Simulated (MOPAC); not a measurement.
**CH3F2In (SMILES F[CH2][InH][F]): a chain of runs**

We compute a geometry optimisation (singlet CH3F2In, PM6), then a geometry optimisation (singlet CH3F2In, PM6), then a calculation of the kind “saddle” (singlet CH3F2In, PM6), then a saddle-point search (singlet CH3F2In, PM6), then the harmonic vibrations (singlet CH3F2In, PM6), then the intrinsic reaction coordinate (singlet CH3F2In, PM6) of CH3F2In. 

Program for the calculation: MOPAC 23.2.5.

## (1) The structure to begin with

CH3F2In has 7 atoms, charge 0, and is taken as a singlet. SMILES: `F[CH2][InH][F]`. The shape comes from GFN2-xTB, which is rough for such elements, and wasn't checked as a minimum. This is one conformer, not always the lowest. The run starts from this shape.

Bond lengths: F1–C2 1.371 Å, C2–In3 2.255 Å, In3–F4 1.968 Å, C2–H5 1.094 Å, C2–H6 1.092 Å, In3–H7 1.727 Å. Angles: F1–C2–In3 109.5°, C2–In3–F4 103.6°, F1–C2–H5 108.7°, F1–C2–H6 108.1°, In3–C2–H5 105.2°, In3–C2–H6 113.0°, C2–In3–H7 144.2°, F4–In3–H7 112.1°, H5–C2–H6 112.1°.

## (2) A structure relaxation at PM6 (run 1)

Contents of calc.mop:

```
PM6 GNORM=0.2 CYCLES=200 THREADS=1 AUX(PRECISION=6)
CH3F2In, PM6

F      0.463670 +1     1.908960 +1     0.519180 +1
C     -0.309320 +1     0.785740 +1     0.659090 +1
In     0.543970 +1    -0.878520 +1    -0.600810 +1
F     -1.050920 +1    -1.767590 +1    -1.334930 +1
H     -1.299320 +1     0.985610 +1     0.238630 +1
H     -0.355880 +1     0.536640 +1     1.721250 +1
H      2.007790 +1    -1.570830 +1    -1.202420 +1
```

Run with:

```bash
mopac calc.mop
```

calc.out:

```text
MOPAC v23.2.5
PM6 CALCULATION RESULTS
[...]
 *  GNORM      - EXIT WHEN GRADIENT NORM DROPS BELOW 0.200
[...]
           Empirical Formula: C H3 F2 In  =     7 atoms
      MOLECULAR POINT GROUP   :   C1
[...]
 CYCLE:     1 TIME:   0.008 TIME LEFT:  2.00D  GRAD.:   136.933 HEAT: -68.28186
[...]
 CYCLE:    51 TIME:   0.000 TIME LEFT:  2.00D  GRAD.:     0.199 HEAT: -75.79870
[...]
     SCF FIELD WAS ACHIEVED
[...]
          FINAL HEAT OF FORMATION =        -75.79869 KCAL/MOL =    -317.14173 KJ/MOL
          COSMO AREA              =        112.55 SQUARE ANGSTROMS
          COSMO VOLUME            =         95.91 CUBIC ANGSTROMS
          GRADIENT NORM           =          0.19851          =       0.07503 PER ATOM
          IONIZATION POTENTIAL    =         11.589861 EV
          HOMO LUMO ENERGIES (EV) =        -11.590  0.509
          NO. OF FILLED LEVELS    =         12
          MOLECULAR WEIGHT        =        167.8515         POINT GROUP:  Cs
[...]
                             CARTESIAN COORDINATES
   1    F        0.668262805     1.687246820     0.776708320
   2    C       -0.355995033     0.837941835     0.487513448
   3   In        0.463108148    -0.769068635    -0.676937002
   4    F       -0.998078600    -2.024627748    -1.103033139
   5    H       -1.114313508     1.379391562    -0.085664402
   6    H       -0.775877237     0.457457500     1.423508231
   7    H        2.149295851    -1.155299865    -1.300447289
           Empirical Formula: C H3 F2 In  =     7 atoms
      MOLECULAR POINT GROUP   :   Cs
[...]
              NET ATOMIC CHARGES AND DIPOLE CONTRIBUTIONS
  ATOM NO.   TYPE          CHARGE      No. of ELECS.   s-Pop       p-Pop
    1          F          -0.168502        7.1685     1.97091     5.19759
    2          C          -0.288559        4.2886     1.15548     3.13308
    3         In           0.522120        2.4779     1.07227     1.40561
    4          F          -0.481229        7.4812     1.97633     5.50490
    5          H           0.148517        0.8515     0.85148
    6          H           0.148572        0.8514     0.85143
    7          H           0.119081        0.8809     0.88092
 DIPOLE           X         Y         Z       TOTAL
 POINT-CHG.     3.302     0.874    -0.241     3.424
 HYBRID        -1.253    -0.014     0.282     1.284
 SUM            2.049     0.860     0.041     2.222
[...]
 * JOB ENDED NORMALLY *
[...]
```

Wall time 0.12 s (1 thread of Arm Neoverse N1, shared host).

Step by step:

| step | energy from the first frame kept (eV) | largest force (eV/Å) |
| --- | --- | --- |
| 0 | 0.0000 | 4.6892 |
| 3 | -0.2491 | 0.4484 |
| 6 | -0.2826 | 0.4294 |
| 9 | -0.3083 | 0.1277 |
| 12 | -0.3133 | 0.0969 |
| 15 | -0.3169 | 0.0647 |
| 18 | -0.3178 | 0.0317 |
| 21 | -0.3181 | 0.0175 |
| 24 | -0.3184 | 0.0296 |
| 27 | -0.3187 | 0.0247 |
| 30 | -0.3192 | 0.0400 |
| 33 | -0.3208 | 0.0678 |
| 36 | -0.3237 | 0.1172 |
| 39 | -0.3246 | 0.0278 |
| 42 | -0.3256 | 0.0882 |
| 45 | -0.3257 | 0.0449 |
| 48 | -0.3260 | 0.0236 |
| 50 | -0.3260 | 0.0054 |

After the run. Bond lengths: F1–C2 1.362 Å, C2–In3 2.147 Å, In3–F4 1.973 Å, C2–H5 1.094 Å, C2–H6 1.094 Å, In3–H7 1.839 Å. Angles: F1–C2–In3 107.2°, C2–In3–F4 108.1°, F1–C2–H5 108.9°, F1–C2–H6 108.9°, In3–C2–H5 110.5°, In3–C2–H6 110.5°, C2–In3–H7 133.7°, F4–In3–H7 118.2°, H5–C2–H6 110.8°.

## (3) Base: a geometry optimisation at PM6 (run 2)

Contents of mol.mop:

```
PM6 CYCLES=200 GNORM=0.2 AUX(PRECISION=6) T=10M THREADS=1
PM6 optimise

F      0.463670 +1     1.908960 +1     0.519180 +1
C     -0.309320 +1     0.785740 +1     0.659090 +1
In     0.543970 +1    -0.878520 +1    -0.600810 +1
F     -1.050920 +1    -1.767590 +1    -1.334930 +1
H     -1.299320 +1     0.985610 +1     0.238630 +1
H     -0.355880 +1     0.536640 +1     1.721250 +1
H     -0.880253 +1    -2.562841 +1    -2.009267 +1
```

Run with:

```bash
mopac mol.mop
```

mol.out:

```text
MOPAC v23.2.5
PM6 CALCULATION RESULTS
[...]
 *  GNORM      - EXIT WHEN GRADIENT NORM DROPS BELOW 0.200
[...]
           Empirical Formula: C H3 F2 In  =     7 atoms
      MOLECULAR POINT GROUP   :   C1
[...]
 CYCLE:     1 TIME:   0.000 TIME LEFT: 10.00M  GRAD.:   211.577 HEAT: -56.03634
[...]
 CYCLE:    91 TIME:   0.000 TIME LEFT: 10.00M  GRAD.:     0.164 HEAT: -81.40780
[...]
     SCF FIELD WAS ACHIEVED
[...]
          FINAL HEAT OF FORMATION =        -81.40780 KCAL/MOL =    -340.61026 KJ/MOL
          COSMO AREA              =        124.91 SQUARE ANGSTROMS
          COSMO VOLUME            =        103.56 CUBIC ANGSTROMS
          GRADIENT NORM           =          0.16350          =       0.06180 PER ATOM
          IONIZATION POTENTIAL    =          9.050054 EV
          HOMO LUMO ENERGIES (EV) =         -9.050  1.086
          NO. OF FILLED LEVELS    =         12
          MOLECULAR WEIGHT        =        167.8515         POINT GROUP:  Cs
[...]
                             CARTESIAN COORDINATES
   1    F        1.302610325     1.800707311     0.569972361
   2    C        0.149927486     1.190247417     0.969735373
   3   In       -0.143168319    -0.454172492    -0.411989177
   4    F       -0.914588025    -3.323003548    -2.341008905
   5    H       -0.664143179     1.914862083     0.921331251
   6    H        0.276666029     0.842242485     1.996022609
   7    H       -0.633521077    -2.500316666    -1.906989145
           Empirical Formula: C H3 F2 In  =     7 atoms
      MOLECULAR POINT GROUP   :   Cs
[...]
              NET ATOMIC CHARGES AND DIPOLE CONTRIBUTIONS
  ATOM NO.   TYPE          CHARGE      No. of ELECS.   s-Pop       p-Pop
    1          F          -0.166527        7.1665     1.97090     5.19563
    2          C          -0.484274        4.4843     1.18004     3.30424
    3         In           0.362554        2.6374     1.87318     0.76427
    4          F          -0.308469        7.3085     1.96643     5.34204
    5          H           0.150364        0.8496     0.84964
    6          H           0.150426        0.8496     0.84957
    7          H           0.295926        0.7041     0.70407
 DIPOLE           X         Y         Z       TOTAL
 POINT-CHG.    -1.465    -1.639    -0.563     2.269
 HYBRID         0.812     2.841     2.088     3.618
 SUM           -0.653     1.202     1.525     2.049
[...]
 * JOB ENDED NORMALLY *
[...]
```

Run time: 0.2 s. Hardware: 1 thread of Arm Neoverse N1, shared host.

The path in brief:

| step | energy from the first frame kept (eV) | largest force (eV/Å) |
| --- | --- | --- |
| 0 | 0.0000 | 6.7001 |
| 4 | -0.9516 | 1.5179 |
| 8 | -1.0348 | 0.3373 |
| 12 | -1.0429 | 0.0770 |
| 16 | -1.0442 | 0.0159 |
| 20 | -1.0451 | 0.0335 |
| 24 | -1.0465 | 0.0955 |
| 28 | -1.0481 | 0.1915 |
| 32 | -1.0535 | 0.2175 |
| 36 | -1.0614 | 0.0605 |
| 40 | -1.0658 | 0.0524 |
| 44 | -1.0672 | 0.1011 |
| 48 | -1.0694 | 0.2531 |
| 52 | -1.0744 | 0.0482 |
| 56 | -1.0807 | 0.4564 |
| 60 | -1.0871 | 0.1447 |
| 64 | -1.0925 | 0.2828 |
| 68 | -1.0955 | 0.0410 |
| 72 | -1.0974 | 0.0585 |
| 76 | -1.0986 | 0.3108 |
| 80 | -1.0997 | 0.0728 |
| 84 | -1.1000 | 0.0316 |
| 88 | -1.1002 | 0.0152 |
| 90 | -1.1002 | 0.0041 |

After the run. Bond lengths: F1–C2 1.364 Å, C2–In3 2.168 Å, C2–H5 1.091 Å, C2–H6 1.091 Å, F4–H7 0.972 Å. Angles: F1–C2–In3 105.5°, F1–C2–H5 108.7°, F1–C2–H6 108.7°, In3–C2–H5 112.0°, In3–C2–H6 111.9°, H5–C2–H6 109.9°.

## (4) A calculation of the kind “saddle” at PM6 (run 3)

Contents of job.mop:

```
XYZ SADDLE BAR=0.03 PM6 THREADS=1 AUX(PRECISION=6)
job CH3F2In
F[CH2][InH][F]
F      0.668263     1.687247     0.776708
C     -0.355995     0.837942     0.487513
In     0.463108    -0.769069    -0.676937
F     -0.998079    -2.024628    -1.103033
H     -1.114314     1.379392    -0.085664
H     -0.775877     0.457458     1.423508
H      2.149296    -1.155300    -1.300447

F      1.302610     1.800707     0.569972
C      0.149927     1.190247     0.969735
In    -0.143168    -0.454172    -0.411989
F     -0.914588    -3.323004    -2.341009
H     -0.664143     1.914862     0.921331
H      0.276666     0.842242     1.996023
H     -0.633521    -2.500317    -1.906989
```

Run with:

```bash
mopac job.mop
```

job.out:

```text
MOPAC v23.2.5
PM6 CALCULATION RESULTS
[...]
           Empirical Formula: C H3 F2 In  =     7 atoms
      MOLECULAR POINT GROUP   :   Cs
[...]
 GRADIENT NORM       0.162518
[...]
 GRADIENT NORM       3.696330
[...]
 GRADIENT NORM      24.870020
[...]
     SCF FIELD WAS ACHIEVED
[...]
          FINAL HEAT OF FORMATION =        -31.00335 KCAL/MOL =    -129.71803 KJ/MOL
          COSMO AREA              =        112.25 SQUARE ANGSTROMS
          COSMO VOLUME            =         95.72 CUBIC ANGSTROMS
          GRADIENT NORM           =          8.00679          =       3.02628 PER ATOM
          IONIZATION POTENTIAL    =          9.323015 EV
          HOMO LUMO ENERGIES (EV) =         -9.323 -0.253
          NO. OF FILLED LEVELS    =         12
          MOLECULAR WEIGHT        =        167.8515         POINT GROUP:  C1
[...]
                             CARTESIAN COORDINATES
   1    F        1.177897583     1.633590908     0.601378806
   2    C        0.058636470     0.882613343     0.795532090
   3   In        0.162265672    -0.616689128    -0.754775362
   4    F       -1.151379866    -2.215097727    -0.882724134
   5    H       -0.821183092     1.525039649     0.692719971
   6    H        0.106415691     0.434703391     1.793776678
   7    H       -0.023975297    -2.116465703    -1.950648416
           Empirical Formula: C H3 F2 In  =     7 atoms
      MOLECULAR POINT GROUP   :   C1
[...]
              NET ATOMIC CHARGES AND DIPOLE CONTRIBUTIONS
  ATOM NO.   TYPE          CHARGE      No. of ELECS.   s-Pop       p-Pop
    1          F          -0.153107        7.1531     1.97138     5.18173
    2          C          -0.288704        4.2887     1.16042     3.12828
    3         In           0.461700        2.5383     1.33451     1.20379
    4          F          -0.681478        7.6815     1.98640     5.69508
    5          H           0.158318        0.8417     0.84168
    6          H           0.158816        0.8412     0.84118
    7          H           0.344455        0.6555     0.65555
 DIPOLE           X         Y         Z       TOTAL
 POINT-CHG.     2.598     1.447    -1.662     3.407
 HYBRID        -0.870     0.800     1.700     2.071
 SUM            1.728     2.247     0.038     2.835
[...]
 * JOB ENDED NORMALLY *
[...]
```

It took 0.75 s on 1 thread of Arm Neoverse N1, shared host.

## (5) Base: a transition-state search at PM6 (run 4)

Contents of ch3f2in.mop:

```
gnorm=0.1 cycles=150 ts pm6 aux(precision=9) threads=1


F      1.177898 +1     1.633591 +1     0.601379 +1
C      0.058636 +1     0.882613 +1     0.795532 +1
In     0.162266 +1    -0.616689 +1    -0.754775 +1
F     -1.151380 +1    -2.215098 +1    -0.882724 +1
H     -0.821183 +1     1.525040 +1     0.692720 +1
H      0.106416 +1     0.434703 +1     1.793777 +1
H     -0.023975 +1    -2.116466 +1    -1.950648 +1
```

Run with:

```bash
mopac ch3f2in.mop
```

ch3f2in.out:

```text
MOPAC v23.2.5
PM6 CALCULATION RESULTS
[...]
 *  GNORM      - EXIT WHEN GRADIENT NORM DROPS BELOW 0.100
[...]
           Empirical Formula: C H3 F2 In  =     7 atoms
      MOLECULAR POINT GROUP   :   C1
[...]
 CYCLE:     1 TIME:   0.031 TIME LEFT:  2.00D  GRAD.:    23.830 HEAT: -30.93359
[...]
 CYCLE:    17 TIME:   0.000 TIME LEFT:  2.00D  GRAD.:     0.063 HEAT: -31.00915
[...]
     SCF FIELD WAS ACHIEVED
[...]
          FINAL HEAT OF FORMATION =        -31.00915 KCAL/MOL =    -129.74230 KJ/MOL
          COSMO AREA              =        112.23 SQUARE ANGSTROMS
          COSMO VOLUME            =         95.97 CUBIC ANGSTROMS
          GRADIENT NORM           =          0.06284          =       0.02375 PER ATOM
          IONIZATION POTENTIAL    =          9.242894 EV
          HOMO LUMO ENERGIES (EV) =         -9.243 -0.304
          NO. OF FILLED LEVELS    =         12
          MOLECULAR WEIGHT        =        167.8515         POINT GROUP:  Cs
[...]
                             CARTESIAN COORDINATES
   1    F        1.095676314     1.692117471     0.640473352
   2    C        0.065907304     0.815810750     0.782725781
   3   In        0.237775833    -0.631242026    -0.803930690
   4    F       -1.218897177    -2.106990611    -0.797178212
   5    H       -0.881634446     1.359081201     0.699436295
   6    H        0.147600408     0.321398432     1.756805548
   7    H       -0.185644436    -2.174724169    -1.892667326
           Empirical Formula: C H3 F2 In  =     7 atoms
      MOLECULAR POINT GROUP   :   Cs
[...]
              NET ATOMIC CHARGES AND DIPOLE CONTRIBUTIONS
  ATOM NO.   TYPE          CHARGE      No. of ELECS.   s-Pop       p-Pop
    1          F          -0.150993        7.1510     1.97113     5.17986
    2          C          -0.311797        4.3118     1.15924     3.15256
    3         In           0.436933        2.5631     1.38940     1.17367
    4          F          -0.672883        7.6729     1.98607     5.68681
    5          H           0.159340        0.8407     0.84066
    6          H           0.159466        0.8405     0.84053
    7          H           0.379935        0.6201     0.62007
 DIPOLE           X         Y         Z       TOTAL
 POINT-CHG.     2.645     0.354    -2.320     3.536
 HYBRID        -0.786     1.089     1.854     2.290
 SUM            1.859     1.443    -0.466     2.399
[...]
 * JOB ENDED NORMALLY *
[...]
```

It took 0.1 s on 1 thread of Arm Neoverse N1, shared host.

Step by step:

| step | energy from the first frame kept (eV) | largest force (eV/Å) |
| --- | --- | --- |
| 0 | 0.0000 | 0.6366 |
| 1 | 0.0131 | 0.0992 |
| 2 | 0.0035 | 0.1547 |
| 3 | -0.0020 | 0.1377 |
| 4 | -0.0028 | 0.0284 |
| 5 | -0.0029 | 0.0225 |
| 6 | -0.0030 | 0.0474 |
| 7 | -0.0031 | 0.0297 |
| 8 | -0.0031 | 0.0307 |
| 9 | -0.0032 | 0.0350 |
| 10 | -0.0032 | 0.0152 |
| 11 | -0.0031 | 0.0919 |
| 12 | -0.0033 | 0.0210 |
| 13 | -0.0029 | 0.1346 |
| 14 | -0.0033 | 0.0050 |
| 15 | -0.0033 | 0.0071 |
| 16 | -0.0033 | 0.0018 |

After the run. Bond lengths: F1–C2 1.360 Å, C2–In3 2.154 Å, In3–F4 2.074 Å, C2–H5 1.095 Å, C2–H6 1.095 Å, In3–H7 1.936 Å. Angles: F1–C2–In3 107.2°, C2–In3–F4 114.8°, F1–C2–H5 109.1°, F1–C2–H6 109.1°, In3–C2–H5 110.3°, In3–C2–H6 110.2°, C2–In3–H7 158.8°, F4–In3–H7 44.0°, H5–C2–H6 110.9°.

## (6) Base: the harmonic vibrations at PM6 (run 5)

Contents of calc.mop:

```
FORCE PM6 AUX(PRECISION=9) THREADS=1
frequencies of CH3F2In

F      1.095676 +1     1.692117 +1     0.640473 +1
C      0.065907 +1     0.815811 +1     0.782726 +1
In     0.237776 +1    -0.631242 +1    -0.803931 +1
F     -1.218897 +1    -2.106991 +1    -0.797178 +1
H     -0.881634 +1     1.359081 +1     0.699436 +1
H      0.147600 +1     0.321398 +1     1.756806 +1
H     -0.185644 +1    -2.174724 +1    -1.892667 +1
```

Run with:

```bash
mopac calc.mop
```

calc.out:

```text
MOPAC v23.2.5
PM6 CALCULATION RESULTS
[...]
           Empirical Formula: C H3 F2 In  =     7 atoms
      MOLECULAR POINT GROUP   :   Cs
[...]
 DIPOLE           X         Y         Z       TOTAL
 POINT-CHG.    -2.474     2.526    -0.055     3.536
 HYBRID         0.087    -2.288     0.012     2.290
 SUM           -2.387     0.238    -0.043     2.399
          GRADIENT NORM =   0.03812
[...]
         ENERGY IS NOT MEANINGFULL. ZERO POINT ENERGY PRINTED
[...]
 FREQUENCY         -1617.36         F 4 -- H 7         -51.6% (-98.9%)     93.6%
[...]
 FREQUENCY            28.00         F 1 -- C 2         +30.4% (999.0%)      0.0%
[...]
 FREQUENCY          1294.20         C 2 -- H 5         +29.2% ( 70.1%)      2.0%
[...]
 FREQUENCY          2130.21         In3 -- H 7         +50.3% ( 99.9%)     98.7%
[...]
 FREQUENCY          2659.17         C 2 -- H 6         +49.1% ( 72.5%)     97.3%
[...]
 FREQUENCY          2716.26         C 2 -- H 5         +49.6% ( 69.3%)     96.6%
[...]
           FORCE CONSTANT IN CARTESIAN COORDINATES (Millidynes/A)
    ATOM   CHEMICAL       X               Y               Z
   NUMBER   SYMBOL  FORCE CONSTANT  FORCE CONSTANT  FORCE CONSTANT
      1       F        7.350029        0.515189        0.584697
      2       C        7.767283        4.759847        5.794303
      3      In        2.677009        4.261374        0.337378
      4       F        2.709929       -1.021353        0.012226
      5       H        1.130434        1.269411        2.852823
      6       H        1.097176        1.241816        2.913677
      7       H       -0.366980        1.562837        0.089648
[...]
 * JOB ENDED NORMALLY *
[...]
```

Run time: 0.1 s. Hardware: 1 thread of Arm Neoverse N1, shared host.

## (7) Base: the intrinsic reaction coordinate at PM6 (path step 0.2 angstrom) (run 6)

Contents of input.mop:

```
CYCLES=60 X-PRIORITY=0.2 IRC=1* PM6 THREADS=1 AUX(PRECISION=6)
job CH3F2In

F 1.095676 1 1.692117 1 0.640473 1
C 0.065907 1 0.815811 1 0.782726 1
In 0.237776 1 -0.631242 1 -0.803931 1
F -1.218897 1 -2.106991 1 -0.797178 1
H -0.881634 1 1.359081 1 0.699436 1
H 0.147600 1 0.321398 1 1.756806 1
H -0.185644 1 -2.174724 1 -1.892667 1
```

Run with:

```bash
mopac input.mop
```

input.out:

```text
MOPAC v23.2.5
PM6 CALCULATION RESULTS
[...]
          CARTESIAN COORDINATES
    NO.       ATOM           X           Y           Z
     1         F          1.0957      1.6921      0.6405
     2         C          0.0659      0.8158      0.7827
     3        In          0.2378     -0.6312     -0.8039
     4         F         -1.2189     -2.1070     -0.7972
     5         H         -0.8816      1.3591      0.6994
     6         H          0.1476      0.3214      1.7568
     7         H         -0.1856     -2.1747     -1.8927
           Empirical Formula: C H3 F2 In  =     7 atoms
      MOLECULAR POINT GROUP   :   Cs
[...]
 DIPOLE           X         Y         Z       TOTAL
 POINT-CHG.    -2.474     2.527    -0.055     3.536
 HYBRID         0.087    -2.288     0.012     2.290
 SUM           -2.387     0.238    -0.043     2.399
          GRADIENT NORM =   0.07170
[...]
     POINT   POTENTIAL  +  ENERGY LOST   =   TOTAL      ERROR    REF%   MOVEMENT
       1     -31.00915      0.00000        -31.00915   0.00000     1   %  0.0000
[...]
     POINT   POTENTIAL  +  ENERGY LOST   =   TOTAL      ERROR    REF%   MOVEMENT
       1     -31.00915      0.00000        -31.00915   0.00000     1   %  0.0000
[...]
 * JOB ENDED NORMALLY *
[...]
```

It took 4.5 s on 1 thread of Arm Neoverse N1, shared host.

The path in brief:

| step | energy from the first frame kept (eV) |
| --- | --- |
| 0 | 0.0000 |
| 1 | 0.0118 |
| 2 | 0.0372 |
| 3 | 0.0877 |
| 4 | 0.1687 |
| 5 | 0.2686 |
| 6 | 0.3885 |
| 7 | 0.5467 |
| 8 | 0.8055 |
| 9 | 1.3495 |
| 10 | 1.9340 |
| 11 | 2.1366 |
| 12 | 2.0089 |
| 13 | 1.7547 |
| 14 | 1.4815 |
| 15 | 1.2243 |
| 16 | 0.9924 |
| 17 | 0.7891 |
| 18 | 0.6164 |
| 19 | 0.4748 |
| 20 | 0.3638 |
| 21 | 0.2827 |
| 22 | 0.2306 |
| 23 | 0.2053 |
| 24 | 0.1970 |

## (8) Summary of results

| quantity | value |
| --- | --- |
| run 1, PM6: dipole moment | 2.22 D |
| run 1, PM6: HOMO energy | -11.59 eV |
| run 1, PM6: LUMO energy | 0.51 eV |
| run 1, PM6: HOMO–LUMO gap | 12.10 eV |
| run 1, PM6: heat of formation | -75.8 kcal/mol |
| base, run 2: dipole moment | 2.05 D |
| base, run 2: HOMO energy | -9.05 eV |
| base, run 2: LUMO energy | 1.09 eV |
| base, run 2: HOMO–LUMO gap | 10.14 eV |
| base, run 2: heat of formation | -81.4 kcal/mol |
| run 3, PM6: dipole moment | 2.83 D |
| run 3, PM6: HOMO energy | -9.32 eV |
| run 3, PM6: LUMO energy | -0.25 eV |
| run 3, PM6: HOMO–LUMO gap | 9.07 eV |
| run 3, PM6: heat of formation | -31.0 kcal/mol |
| base, run 4: dipole moment | 2.40 D |
| base, run 4: HOMO energy | -9.24 eV |
| base, run 4: LUMO energy | -0.30 eV |
| base, run 4: HOMO–LUMO gap | 8.94 eV |
| base, run 4: heat of formation | -31.0 kcal/mol |
| base, run 5: heat of formation | -31.0 kcal/mol |
| base, run 5: lowest harmonic wavenumber | 1617i cm⁻¹ (imaginary) |
| base, run 5: highest harmonic wavenumber | 2716 cm⁻¹ |
| base, run 6: heat of formation | -31.0 kcal/mol |

The optimisation (run 1, PM6) took 50 steps and changed the energy by -0.326 eV. The optimisation (base, run 2) took 90 steps and changed the energy by -1.100 eV. Bonds broke or formed on the way. 1 mode is imaginary (lowest 1617i cm⁻¹): a first-order saddle point.
